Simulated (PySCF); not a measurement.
# CrF₅ (-3): ligand-field states

Aim: compute the ligand-field states of CrF₅ (-3).

Computed with PySCF 2.14.0 and routines of our own; the level stands in each step. Atoms count from 0.

## 1. The starting structure

6 atoms, charge -3, states of the metal's open shell are computed; geometry from: model geometry, bond lengths from ionic radii.

## 2. Ligand-field states: state-averaged CASSCF in water

What the job is given:

```
{"job": {"kind": "lf", "basis": {"metal": "x2c-TZVPall", "ligand": "x2c-SVPall"}, "nevpt": true, "solvent": "water"}, "charge": -3, "metal": "Cr", "open_shell": "d4"}
Cr     0.000000     0.000000     0.000000
F      0.000000     0.000000     2.040000
F      2.009008     0.000000    -0.354242
F     -2.009008     0.000000    -0.354242
F      0.000000     2.009008    -0.354242
F     -0.000000    -2.009008    -0.354242
```

Method: state-averaged CASSCF of the metal d shell, SC-NEVPT2 on the averaged canonical orbitals, state-interaction spin-orbit coupling.

On the command line:

```console
> OMP_NUM_THREADS=1 python lf_run.py task.json out
```

The driver reads the jobs from task.json and runs them one after another.

What it wrote:

```text
basis functions 118, electrons 72, active (4e, 5o)
stage 1: DIIS on the effective Fock matrix, level shift 0.30
cycle   1  E = -1545.4411608906  dE = -1.545e+03  max|g| = 1.750e+00
cycle   2  E = -1545.0603735978  dE =  3.808e-01  max|g| = 1.619e+00
cycle   3  E = -1545.8829432265  dE = -8.226e-01  max|g| = 1.592e+00
cycle   4  E = -1547.0993721560  dE = -1.216e+00  max|g| = 1.885e-01
cycle   5  E = -1547.2152084097  dE = -1.158e-01  max|g| = 9.071e-02
cycle   6  E = -1547.2444729584  dE = -2.926e-02  max|g| = 4.951e-02
cycle   7  E = -1547.2525528994  dE = -8.080e-03  max|g| = 3.645e-02
cycle   8  E = -1547.2553875147  dE = -2.835e-03  max|g| = 1.830e-02
cycle   9  E = -1547.2561443394  dE = -7.568e-04  max|g| = 1.097e-02
cycle  10  E = -1547.2564681043  dE = -3.238e-04  max|g| = 6.315e-03
cycle  11  E = -1547.2565911729  dE = -1.231e-04  max|g| = 4.012e-03
cycle  12  E = -1547.2566271827  dE = -3.601e-05  max|g| = 2.411e-03
cycle  13  E = -1547.2566368655  dE = -9.683e-06  max|g| = 1.465e-03
cycle  14  E = -1547.2566402664  dE = -3.401e-06  max|g| = 7.492e-04
cycle  15  E = -1547.2566411011  dE = -8.346e-07  max|g| = 3.782e-04
cycle  16  E = -1547.2566413278  dE = -2.267e-07  max|g| = 1.853e-04
cycle  17  E = -1547.2566413924  dE = -6.459e-08  max|g| = 9.811e-05
cycle  18  E = -1547.2566414065  dE = -1.413e-08  max|g| = 5.956e-05
cycle  19  E = -1547.2566414102  dE = -3.716e-09  max|g| = 3.359e-05
cycle  20  E = -1547.2566414111  dE = -8.672e-10  max|g| = 1.896e-05
cycle  21  E = -1547.2566414113  dE = -2.308e-10  max|g| = 1.039e-05
cycle  22  E = -1547.2566414114  dE = -7.208e-11  max|g| = 5.369e-06
converged average energy = -1547.2566414114

 mult deg   label        CASSCF/cm-1   NEVPT2/cm-1
   5   1   5B1                 0.0           0.0
   5   1   5A1              8111.0        9914.5
   5   1   5B2              9478.2       11247.1
   5   2   5E              11246.0       12865.1
   3   2   3E              18307.8       16972.0
   3   1   3A2             18756.0       17544.0
   3   1   3B1             19881.9       18597.7
   3   2   3E              22112.0       20358.0
   3   1   3A2             22510.4       20441.0
   3   1   3A1             22765.3       21396.6
   3   1   3B1             24740.6       22424.5
   3   1   3B2             26161.4       25281.9
   3   2   3E              26490.6       25616.1
   1   2   1E              27732.7       25873.5
   1   1   1B2             28771.9       26004.0
   1   1   1A1             27806.5       26152.3
   3   2   3E              27485.8       26215.3
   1   1   1B1             28070.4       26408.8
   1   2   1E              30665.3       27843.1
   3   1   3A1             29235.2       28861.5
   1   1   1A1             32052.9       28890.3
   3   1   3B2             29567.8       29173.8
   3   1   3A2             29312.1       29344.1
   3   2   3E              30796.6       29981.3
   3   1   3B1             30927.2       30070.5
   1   1   1A2             33010.4       30655.0
   3   2   3E              31239.5       30990.3
   1   1   1A1             34375.5       30990.5
   3   1   3A1             32679.7       31838.7
   1   1   1B1             33415.0       31956.0
   3   1   3A2             33289.2       32206.9
   3   2   3E              34232.5       33148.5
   1   1   1B2             35245.9       34225.3
   1   2   1E              35573.9       34281.9
   3   1   3B2             35924.8       34869.7
   3   1   3A1             38132.6       35313.3
   3   1   3B1             38930.7       36476.2
   3   1   3A2             37091.6       36683.1
   1   1   1A1             39335.5       36852.2
   1   1   1B1             39431.0       36968.9
   3   1   3B2             40532.1       37494.8
   3   2   3E              39942.7       37505.4
   1   2   1E              38397.9       37541.7
   3   2   3E              38915.9       38125.7
   1   1   1B2             39670.3       39204.5
   1   1   1A1             43842.3       40687.3
   1   1   1A2             42162.3       41166.3
   1   2   1E              44120.9       41511.9
   1   1   1B2             46284.9       42198.7
   1   1   1B1             45698.5       44283.5
   1   1   1A2             48374.8       44477.7
   1   2   1E              46859.6       44543.5
   1   2   1E              48611.8       45189.7
   1   1   1B1             52250.9       47888.4
   1   1   1A1             50328.2       47963.8
   3   1   3A2             55380.0       49496.9
   1   2   1E              55367.5       51560.0
   3   2   3E              56653.3       51729.1
   3   1   3A2             59346.5       53857.3
   1   1   1B2             56054.5       53925.3

spin-orbit levels / cm-1
      0.00  x2  5B1 1.00
      5.51  x2  5B1 1.00
      7.34  x1  5B1 1.00
   9894.73  x1  5A1 0.99
   9899.71  x2  5A1 0.99
   9914.54  x1  5A1 1.00
   9914.60  x1  5A1 1.00
  11240.24  x1  5B2 0.99
  11243.12  x2  5B2 0.99
  11251.81  x1  5B2 1.00
  11251.92  x1  5B2 1.00
  12759.34  x2  5E 1.00
  12816.01  x1  5E 1.00
  12828.19  x1  5E 0.99
  12881.23  x2  5E 0.99
  12932.60  x1  5E 1.00
  12941.56  x1  5E 0.99
  12990.28  x2  5E 1.00
  16892.90  x1  3E 0.99
  16911.12  x1  3E 1.00
  16974.42  x2  3E 1.00
  17038.61  x1  3E 1.00
  17048.37  x1  3E 1.00
  17546.75  x2  3A2 1.00
  17550.07  x1  3A2 0.99
  18599.39  x2  3B1 1.00
  18606.11  x1  3B1 1.00
  20056.33  x1  3E 0.66 3A2 0.33
  20214.99  x2  3E 0.59 3A2 0.40
  20272.74  x1  3E 1.00
```

Wall time 11 s (1 thread of Arm Neoverse V1, shared host); peak memory 0.3 GiB.

In short:

| quantity | value |
| --- | --- |
| spin-orbit constant ζ | 229 cm⁻¹ |

Powder susceptibility:

| T (K) | χT (cm³ K/mol) | μ(eff) |
| --- | --- | --- |
| 2 | 2.409 | 4.39 |
| 5 | 2.766 | 4.70 |
| 10 | 2.894 | 4.81 |
| 20 | 2.936 | 4.84 |
| 30 | 2.945 | 4.85 |
| 50 | 2.952 | 4.86 |
| 75 | 2.955 | 4.86 |
| 100 | 2.958 | 4.86 |
| 150 | 2.962 | 4.87 |
| 200 | 2.966 | 4.87 |
| 250 | 2.970 | 4.87 |
| 300 | 2.974 | 4.88 |

## 3. Ligand-field states: state-averaged CASSCF (apical angle at 90°) in water

What the job is given:

```
{"job": {"kind": "lf", "basis": {"metal": "x2c-TZVPall", "ligand": "x2c-SVPall"}, "nevpt": true, "solvent": "water", "reuse": true}, "charge": -3, "metal": "Cr", "open_shell": "d4"}
Cr     0.000000     0.000000     0.000000
F      0.000000     0.000000     2.040000
F      2.040000     0.000000     0.000000
F     -2.040000     0.000000     0.000000
F      0.000000     2.040000     0.000000
F     -0.000000    -2.040000     0.000000
```

With the program's defaults for keys left out, this is: state-averaged CASSCF of the metal d shell, SC-NEVPT2 on the averaged canonical orbitals, state-interaction spin-orbit coupling.

What it wrote:

```text
basis functions 118, electrons 72, active (4e, 5o)
start from the orbitals of the previous structure
stage 1: DIIS on the effective Fock matrix, level shift 0.30
cycle   1  E = -1546.2173487312  dE = -1.546e+03  max|g| = 1.272e+00
cycle   2  E = -1547.1450524252  dE = -9.277e-01  max|g| = 3.850e-01
cycle   3  E = -1547.2297815177  dE = -8.473e-02  max|g| = 1.317e-01
cycle   4  E = -1547.2419907177  dE = -1.221e-02  max|g| = 5.088e-02
cycle   5  E = -1547.2447044393  dE = -2.714e-03  max|g| = 1.729e-02
cycle   6  E = -1547.2452200653  dE = -5.156e-04  max|g| = 8.399e-03
cycle   7  E = -1547.2453798227  dE = -1.598e-04  max|g| = 4.515e-03
cycle   8  E = -1547.2454318289  dE = -5.201e-05  max|g| = 2.492e-03
cycle   9  E = -1547.2454469080  dE = -1.508e-05  max|g| = 1.546e-03
cycle  10  E = -1547.2454517577  dE = -4.850e-06  max|g| = 9.631e-04
cycle  11  E = -1547.2454535125  dE = -1.755e-06  max|g| = 5.583e-04
cycle  12  E = -1547.2454540117  dE = -4.992e-07  max|g| = 3.034e-04
cycle  13  E = -1547.2454541347  dE = -1.229e-07  max|g| = 1.665e-04
cycle  14  E = -1547.2454541644  dE = -2.976e-08  max|g| = 1.019e-04
cycle  15  E = -1547.2454541721  dE = -7.713e-09  max|g| = 5.470e-05
cycle  16  E = -1547.2454541746  dE = -2.405e-09  max|g| = 2.854e-05
cycle  17  E = -1547.2454541753  dE = -7.180e-10  max|g| = 1.550e-05
cycle  18  E = -1547.2454541755  dE = -2.583e-10  max|g| = 8.202e-06
converged average energy = -1547.2454541755

 mult deg   label        CASSCF/cm-1   NEVPT2/cm-1
   5   1   5B1                 0.0           0.0
   5   1   5B2              9879.2       11815.3
   5   1   5A1              9655.7       12210.2
   5   2   5E              13088.1       14953.1
   3   2   3E              18184.2       17215.4
   3   1   3B1             19733.0       18317.2
   3   1   3A2             19353.6       18494.2
   3   1   3A2             23125.5       21198.2
   3   2   3E              22994.2       21324.1
   3   1   3A1             22866.4       21426.7
   3   1   3B1             24595.4       22247.6
   3   2   3E              26561.2       25235.3
   1   2   1E              27606.9       26006.9
   3   1   3B2             26984.0       26309.2
   1   1   1A1             27697.0       26316.2
   1   1   1B1             28267.1       26726.4
   3   2   3E              28130.8       26882.5
   1   1   1B2             29639.2       27292.0
   1   1   1A1             31526.1       28310.9
   1   2   1E              31363.5       28687.5
   3   1   3B2             29774.4       29386.3
   3   1   3A2             29880.3       29911.1
   1   1   1A2             32989.7       30624.8
   3   1   3A1             30551.3       30857.3
   3   2   3E              31608.4       30887.3
   1   1   1A1             35428.2       31689.8
   3   1   3B1             32279.1       31917.5
   3   2   3E              32464.9       32329.4
   3   1   3A2             34159.2       32646.1
   3   1   3A1             33627.9       33231.2
   1   1   1B1             34441.2       33271.0
   3   2   3E              35246.4       34253.2
   1   2   1E              35730.5       34373.0
   1   1   1B2             36002.2       35039.7
   3   1   3B2             36285.1       35286.4
   3   1   3A1             39212.1       36877.5
   1   1   1A1             39431.8       37226.5
   1   1   1B1             40213.0       37910.3
   3   1   3A2             38574.1       38141.3
   1   2   1E              39533.8       38574.7
   3   1   3B1             40767.6       38840.7
   3   1   3B2             41748.2       39160.6
   3   2   3E              40164.5       39241.6
   3   2   3E              41581.3       39736.7
   1   1   1B2             40237.8       39847.6
   1   2   1E              44731.5       41755.5
   1   1   1A1             45059.2       41967.4
   1   1   1B2             46579.2       42404.4
   1   1   1A2             43638.0       42578.0
   1   2   1E              47493.5       44453.0
   1   1   1A2             48192.1       44543.3
   1   1   1B1             47308.5       46275.1
   1   2   1E              49314.3       47339.6
   1   1   1B1             52686.8       47997.5
   1   1   1A1             51574.2       49214.2
   3   1   3A2             55078.6       49369.2
   1   2   1E              57103.3       53103.1
   3   2   3E              57602.2       53323.8
   3   1   3A2             60526.1       55418.3
   1   1   1B2             57932.6       56208.5

spin-orbit levels / cm-1
      0.00  x2  5B1 1.00
      5.47  x2  5B1 1.00
      7.29  x1  5B1 1.00
  11812.71  x1  5B2 1.00
  11814.83  x2  5B2 1.00
  11821.07  x1  5B2 1.00
  11821.31  x1  5B2 1.00
  12186.63  x1  5A1 0.99
  12191.92  x2  5A1 0.99
  12207.76  x1  5A1 1.00
  12207.95  x1  5A1 1.00
  14846.38  x2  5E 1.00
  14900.59  x1  5E 1.00
  14913.05  x1  5E 0.99
  14965.02  x2  5E 0.99
  15019.10  x1  5E 1.00
  15022.29  x1  5E 0.99
  15074.57  x2  5E 1.00
  17131.90  x1  3E 0.99
  17149.73  x1  3E 1.00
  17218.40  x2  3E 1.00
  17288.41  x1  3E 1.00
  17296.98  x1  3E 1.00
  18319.76  x2  3B1 1.00
  18326.06  x1  3B1 1.00
  18498.68  x2  3A2 1.00
  18504.72  x1  3A2 1.00
  20948.06  x1  3A2 0.52 3E 0.47
  21071.01  x2  3A2 0.65 3E 0.33
  21263.62  x1  3E 1.00
```

It took 7.4 s on 1 thread of Arm Neoverse V1, shared host; peak memory 0.31 GiB.

From this job:

| quantity | value |
| --- | --- |
| spin-orbit constant ζ | 230 cm⁻¹ |

Powder susceptibility:

| T (K) | χT (cm³ K/mol) | μ(eff) |
| --- | --- | --- |
| 2 | 2.416 | 4.40 |
| 20 | 2.940 | 4.85 |
| 100 | 2.962 | 4.87 |
| 300 | 2.976 | 4.88 |

## 4. Ligand-field states: state-averaged CASSCF (apical angle at 95°) in water

What the job is given:

```
{"job": {"kind": "lf", "basis": {"metal": "x2c-TZVPall", "ligand": "x2c-SVPall"}, "nevpt": true, "solvent": "water", "reuse": true}, "charge": -3, "metal": "Cr", "open_shell": "d4"}
Cr     0.000000     0.000000     0.000000
F      0.000000     0.000000     2.040000
F      2.032237     0.000000    -0.177798
F     -2.032237     0.000000    -0.177798
F      0.000000     2.032237    -0.177798
F     -0.000000    -2.032237    -0.177798
```

Level: state-averaged CASSCF of the metal d shell, SC-NEVPT2 on the averaged canonical orbitals, state-interaction spin-orbit coupling.

What it wrote:

```text
basis functions 118, electrons 72, active (4e, 5o)
start from the orbitals of the previous structure
stage 1: DIIS on the effective Fock matrix, level shift 0.30
cycle   1  E = -1546.9646408767  dE = -1.547e+03  max|g| = 7.984e-01
cycle   2  E = -1547.2270381993  dE = -2.624e-01  max|g| = 2.127e-01
cycle   3  E = -1547.2497417237  dE = -2.270e-02  max|g| = 7.768e-02
cycle   4  E = -1547.2530294411  dE = -3.288e-03  max|g| = 2.874e-02
cycle   5  E = -1547.2535910823  dE = -5.616e-04  max|g| = 8.861e-03
cycle   6  E = -1547.2537085284  dE = -1.174e-04  max|g| = 3.254e-03
cycle   7  E = -1547.2537371815  dE = -2.865e-05  max|g| = 1.719e-03
cycle   8  E = -1547.2537452337  dE = -8.052e-06  max|g| = 9.189e-04
cycle   9  E = -1547.2537476257  dE = -2.392e-06  max|g| = 5.305e-04
cycle  10  E = -1547.2537484034  dE = -7.777e-07  max|g| = 2.946e-04
cycle  11  E = -1547.2537486455  dE = -2.421e-07  max|g| = 1.758e-04
cycle  12  E = -1547.2537487065  dE = -6.104e-08  max|g| = 1.007e-04
cycle  13  E = -1547.2537487199  dE = -1.344e-08  max|g| = 5.595e-05
cycle  14  E = -1547.2537487233  dE = -3.335e-09  max|g| = 2.980e-05
cycle  15  E = -1547.2537487243  dE = -9.813e-10  max|g| = 1.642e-05
cycle  16  E = -1547.2537487245  dE = -2.756e-10  max|g| = 8.646e-06
converged average energy = -1547.2537487245

 mult deg   label        CASSCF/cm-1   NEVPT2/cm-1
   5   1   5B1                 0.0           0.0
   5   1   5A1              9072.7       11292.1
   5   1   5B2              9785.3       11655.7
   5   2   5E              12445.6       14197.1
   3   2   3E              18205.2       17071.0
   3   1   3A2             19117.7       18122.6
   3   1   3B1             19824.6       18468.5
   3   1   3A2             22864.1       20853.5
   3   2   3E              22695.7       20986.9
   3   1   3A1             22859.8       21437.9
   3   1   3B1             24712.4       22368.5
   3   2   3E              26582.8       25491.8
   1   2   1E              27647.4       25926.2
   3   1   3B2             26704.9       25927.8
   1   1   1A1             27750.3       26256.1
   1   1   1B1             28210.5       26630.9
   3   2   3E              27945.4       26652.9
   1   1   1B2             29290.0       26752.1
   1   2   1E              31136.5       28399.0
   1   1   1A1             31760.0       28547.4
   3   1   3B2             29777.5       29410.7
   3   1   3A2             29736.8       29783.1
   3   1   3A1             30078.7       30108.2
   3   2   3E              31383.9       30602.8
   1   1   1A2             33068.4       30703.5
   3   1   3B1             31796.7       31218.9
   1   1   1A1             35097.3       31541.1
   3   2   3E              32112.3       31997.0
   3   1   3A2             33955.8       32653.0
   1   1   1B1             34047.1       32719.0
   3   1   3A1             33325.2       32740.7
   3   2   3E              34938.6       33889.5
   1   2   1E              35713.2       34401.0
   1   1   1B2             35765.5       34796.5
   3   1   3B2             36287.0       35247.4
   3   1   3A1             38827.2       36267.0
   1   1   1A1             39448.2       37140.7
   1   1   1B1             39964.9       37629.9
   3   1   3A2             38081.2       37680.0
   3   1   3B1             40154.2       38006.0
   1   2   1E              39198.9       38285.6
   3   1   3B2             41357.4       38569.2
   3   2   3E              39798.7       38829.1
   3   2   3E              41046.3       39057.3
   1   1   1B2             40104.2       39680.3
   1   1   1A1             44655.0       41532.3
   1   2   1E              44611.2       41804.5
   1   1   1A2             43205.5       42194.0
   1   1   1B2             46499.5       42381.9
   1   2   1E              47412.0       44570.9
   1   1   1A2             48393.2       44650.9
   1   1   1B1             46798.5       45604.1
   1   2   1E              49094.7       46618.4
   1   1   1B1             52594.4       48053.4
   1   1   1A1             51242.2       48866.1
   3   1   3A2             55270.7       49506.9
   1   2   1E              56559.6       52676.0
   3   2   3E              57332.9       52813.5
   3   1   3A2             60155.5       54895.4
   1   1   1B2             57352.5       55460.9

spin-orbit levels / cm-1
      0.00  x2  5B1 1.00
      5.46  x2  5B1 1.00
      7.28  x1  5B1 1.00
  11270.33  x1  5A1 0.99
  11275.50  x2  5A1 0.99
  11290.68  x1  5A1 1.00
  11290.89  x1  5A1 1.00
  11652.51  x1  5B2 1.00
  11654.76  x2  5B2 1.00
  11661.53  x1  5B2 1.00
  11661.76  x1  5B2 1.00
  14090.90  x2  5E 1.00
  14145.74  x1  5E 1.00
  14157.51  x1  5E 0.99
  14209.91  x2  5E 0.99
  14263.21  x1  5E 1.00
  14268.01  x1  5E 0.99
  14319.36  x2  5E 1.00
  16988.75  x1  3E 0.99
  17006.75  x1  3E 1.00
  17073.75  x2  3E 1.00
  17142.16  x1  3E 1.00
  17150.98  x1  3E 1.00
  18126.16  x2  3A2 1.00
  18131.33  x1  3A2 1.00
  18470.95  x2  3B1 1.00
  18477.21  x1  3B1 1.00
  20602.58  x1  3A2 0.52 3E 0.47
  20729.95  x2  3A2 0.66 3E 0.33
  20916.59  x1  3E 1.00
```

Wall time 7.2 s (1 thread of Arm Neoverse V1, shared host); peak memory 0.31 GiB.

Key values:

| quantity | value |
| --- | --- |
| spin-orbit constant ζ | 229 cm⁻¹ |

Powder susceptibility:

| T (K) | χT (cm³ K/mol) | μ(eff) |
| --- | --- | --- |
| 2 | 2.416 | 4.39 |
| 20 | 2.939 | 4.85 |
| 100 | 2.960 | 4.87 |
| 300 | 2.976 | 4.88 |

(Part 1 of 2 ends here.)
